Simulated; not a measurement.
# ZrPdO3: relaxing cell and atoms

Aim: in ZrPdO3, a structure type of another compound, with these elements put in, relax cell and atoms, then read levels, charges and fields where it ends.

Method: DFT, r2SCAN, spin-orbit coupling, plane waves, PAW.

## (1) The cell

It takes space group Pm-3m (No. 221, cubic). Conventional cell: a = 3.698 Å, b = 3.698 Å, c = 3.698 Å, α = 90.00°, β = 90.00°, γ = 90.00°. Zr (site symmetry m-3m) is surrounded by 6 O at 1.85 Å. Around Pd (site symmetry m-3m) lie 12 O at 2.61 Å. Around O (site symmetry 4/mmm) lie 2 Zr at 1.85 Å and 4 Pd at 2.61 Å.

Symmetry-reduced, conventional setting; the input below types the cell that was run:

```cif
data_structure
_symmetry_space_group_name_H-M 'Pm-3m'
_symmetry_Int_Tables_number 221
_cell_length_a 3.6976
_cell_length_b 3.6976
_cell_length_c 3.6976
_cell_angle_alpha 90.000
_cell_angle_beta 90.000
_cell_angle_gamma 90.000
_cell_volume 50.56
loop_
_atom_site_label
_atom_site_type_symbol
_atom_site_symmetry_multiplicity
_atom_site_Wyckoff_symbol
_atom_site_fract_x
_atom_site_fract_y
_atom_site_fract_z
_atom_site_occupancy
Zr1 Zr 1 a 0.00000 0.00000 0.00000 1
Pd1 Pd 1 b 0.50000 0.50000 0.50000 1
O1 O 3 d 0.50000 0.00000 0.00000 1
```

The first density is read from a saved solution for the starting cell.

## (2) The relaxation

File input.yaml:

```yaml
crystal:
  lattice:
    - [3.697648, 0.0, 0.0]
    - [0.0, 3.697648, 0.0]
    - [0.0, 0.0, 3.697648]
  atoms:
    - { symbol: Zr, position: [0.0, 0.0, 0.0] }
    - { symbol: Pd, position: [0.5, 0.5, 0.5], spin: 1, spin_axis: [1.0, 0.0, 0.0] }
    - { symbol: O, position: [0.5, 0.0, 0.0] }
    - { symbol: O, position: [0.0, 0.5, 0.0] }
    - { symbol: O, position: [0.0, 0.0, 0.5] }
kpoints:
  mp_grid: { grid: [6, 6, 6], shift: [0, 0, 0] }
magnetization:
  noncollinear: true
  spin_orbit: true
scf:
  occupations: { method: fermi_dirac }
  lower_state_search: "off"
hamiltonian:
  pseudopotentials: { kind: paw_fr }
  xc: r2scan
basis:
  ecutwfc: 500
  fft_grid_basis: typed
relax:
  max_steps: 60
  cell: { p_target: 0.0 }
output:
  forces: true
  stress: true
  eigenvalues: true
  bader: true
  populations: true
  elf: true
  write_potential: true
  volumetric_format: npy
  dos:
    e_range: [-12, 8]
    de: 0.05
    projected: { site_lists: { O: [O], Pd: [Pd], Zr: [Zr] } }
    method: { smearing: { sigma: 0.1, scheme: gaussian } }
  write_density: true
checkpoint:
  read: saved_state
```

Started as:

```console
> dft run input.yaml --threads 2 --pin off --max-ram 2560MiB --backend cpu --events-out ev --progress --plain --runs-dir out
```

Standard output (excerpt; [...] marks lines left out):

```text
Warning: RAYON_NUM_THREADS=2 ignored (pool sized by the plan → 2); use --threads N
[...]
Pseudopotentials: kind: paw_fr
Pseudopotential: Zr, paw_fr, valence charge 12, recommended cutoff 500 eV (meta_gga), Zr.paw#standard-fr
Pseudopotential: Pd, paw_fr, valence charge 18, recommended cutoff 500 eV (meta_gga), Pd.paw#standard-fr
Pseudopotential: O, paw_fr, valence charge 6, recommended cutoff 500 eV (meta_gga), O.paw#standard-fr
Functional definition: r2SCAN
[...]
Crystal: 5 atoms, lattice volume = 50.556 Å³
Basis set: ecut = 500 eV, 1309 PW (Γ), exchange–correlation on 108×108×108 points (64 copies of the dense FFT grid, shifted against one another)
Bands: 58, of which v1, the nominal top of the filled ones, is band 48 counted from 1 (47 counted from 0)
Symmetry: 8 space group operations + 8 with time reversal
Magnetic group: BNS 123.345 (UNI 1005), of the structure as read, at distance tolerance 3.7e-5 Å
k-points: 40 of 216 (time reversal used)
Projection manifold: j_resolved (fully-relativistic pseudo-atomic orbitals)
[...]
Starting moments: Σ|m| = 1 μB on 1 of 5 sites; this step starts from the density that it was given
[...]
SCF iter   1: F=-12870.519526 eV  HF=-12870.468783 eV  |F-HF|=5.07e-2  |Δ(HF+E_count)|=         —  Δρ=1.12e-2  dr2=2.33e-2  dr2_τ=2.61e-3  dr2_m=5.26e-3  ethr=5.26e-5  |M|=1.96e0 ∫|m|=2.06e0 μB  |m|>n=0.0e0 m-floor=0.0e0 τ_xc=1.7e-2  β_m=1.00  ⟨swp⟩=2.4  Hψ=15064  notcnv=0
[...]
spin=Noncollinear: Kerker preconditioning applied to the charge; magnetization (m_x, m_y, m_z) channels mix plain (no charge-response kernel on spin).
[...]
spin-set hold released at iteration 6 (site moments contracting): the magnetisation degrees of freedom join the quasi-Newton model from the next iteration; the mixer history was flushed
[...]
relax step   1: F+E_penalty+E_count = -12870.53832028 eV  Δ(F+E_penalty+E_count) = +0.000e0 eV  max|allowed force component| = 3.307e-19 eV/Å  Δτ_max = 0.0000 Å  P = +95.305 GPa  Ω = 50.556 Å³  (12 SCF iters, dr2 threshold 1.00e-7 eV, accepted)
Crystal: 5 atoms, lattice volume = 58.310 Å³
[...]
Projection manifold: j_resolved (fully-relativistic pseudo-atomic orbitals)
[...]
spin=Noncollinear: Kerker preconditioning applied to the charge; magnetization (m_x, m_y, m_z) channels mix plain (no charge-response kernel on spin).
[...]
SCF iter   4: F=-12873.672465 eV  HF=-12873.700252 eV  |F-HF|=2.78e-2  |Δ(HF+E_count)|=   5.13e-3  Δρ=9.40e-3  dr2=6.08e-2  dr2_τ=5.75e-4  dr2_m=7.90e-4  ethr=4.21e-4  |M|=1.96e0 ∫|m|=2.12e0 μB  |m|>n=0.0e0 m-floor=0.0e0 τ_xc=1.5e-2  β_m=1.20  ⟨swp⟩=2.1  Hψ=3092  notcnv=0  defer=112  [...]
```

## (3) More of the same log

The log, continued (excerpt; [...] marks lines left out):

```text
SCF iter   5: F=-12873.673699 eV  HF=-12873.694370 eV  |F-HF|=2.07e-2  |Δ(HF+E_count)|=   5.88e-3  Δρ=5.58e-3  dr2=3.41e-2  dr2_τ=5.52e-4  dr2_m=1.87e-3  ethr=1.27e-4  |M|=1.97e0 ∫|m|=2.12e0 μB  |m|>n=0.0e0 m-floor=0.0e0 τ_xc=1.5e-2  β_m=1.20  ⟨swp⟩=2.7  Hψ=4418  notcnv=0  defer=112  [...]
relax step   2: F+E_penalty+E_count = -12873.69182150 eV  Δ(F+E_penalty+E_count) = -3.154e0 eV  max|allowed force component| = 6.722e-19 eV/Å  Δτ_max = 0.0000 Å  P = +39.955 GPa  Ω = 58.310 Å³  energy of the carried Pulay correction = -9.725e-3 eV  (13 SCF iters, dr2 threshold 5.00e-7 eV, accepted)
[...]
relax step   8: F+E_penalty+E_count = -12874.86718216 eV  Δ(F+E_penalty+E_count) = -3.795e-2 eV  max|allowed force component| = 7.177e-19 eV/Å  Δτ_max = 0.0000 Å  P = +0.595 GPa  Ω = 68.916 Å³  stress off target by 5.99e-1 GPa  SCF on the basis re-selected at this cell (its energy is not [...]
relax step   9: F+E_penalty+E_count = -12874.86744045 eV  Δ(F+E_penalty+E_count) = -2.583e-4 eV  max|allowed force component| = 3.009e-19 eV/Å  Δτ_max = 0.0000 Å  P = +0.022 GPa  Ω = 69.160 Å³  energy of the carried Pulay correction = -2.087e-4 eV  (7 SCF iters, dr2 threshold 5.00e-7 eV, accepted)
Projection manifold: j_resolved (fully-relativistic pseudo-atomic orbitals)
[...]
spin=Noncollinear: Kerker preconditioning applied to the charge; magnetization (m_x, m_y, m_z) channels mix plain (no charge-response kernel on spin).
SCF iter   2: F=-12874.867556 eV  HF=-12874.867550 eV  |F-HF|=6.25e-6  |Δ(HF+E_count)|=   5.84e-6  Δρ=6.08e-5  dr2=3.40e-7  dr2_τ=2.71e-7  dr2_m=4.46e-9  ethr=1.08e-9  |M|=1.97e0 ∫|m|=2.19e0 μB  |m|>n=0.0e0 m-floor=0.0e0 τ_xc=1.7e-2  β_m=1.20  ⟨swp⟩=2.0  Hψ=3954  notcnv=0  κ⁻¹=1.0e0(r=1)
```

(Part 1 of 2 ends here.)

Run time: the run behind this (5 atoms in its input) took 18 min on 2 threads of Arm Neoverse N1, with a peak memory of 0.99 GiB. The host was shared, so the time is rough. The program was a development build.
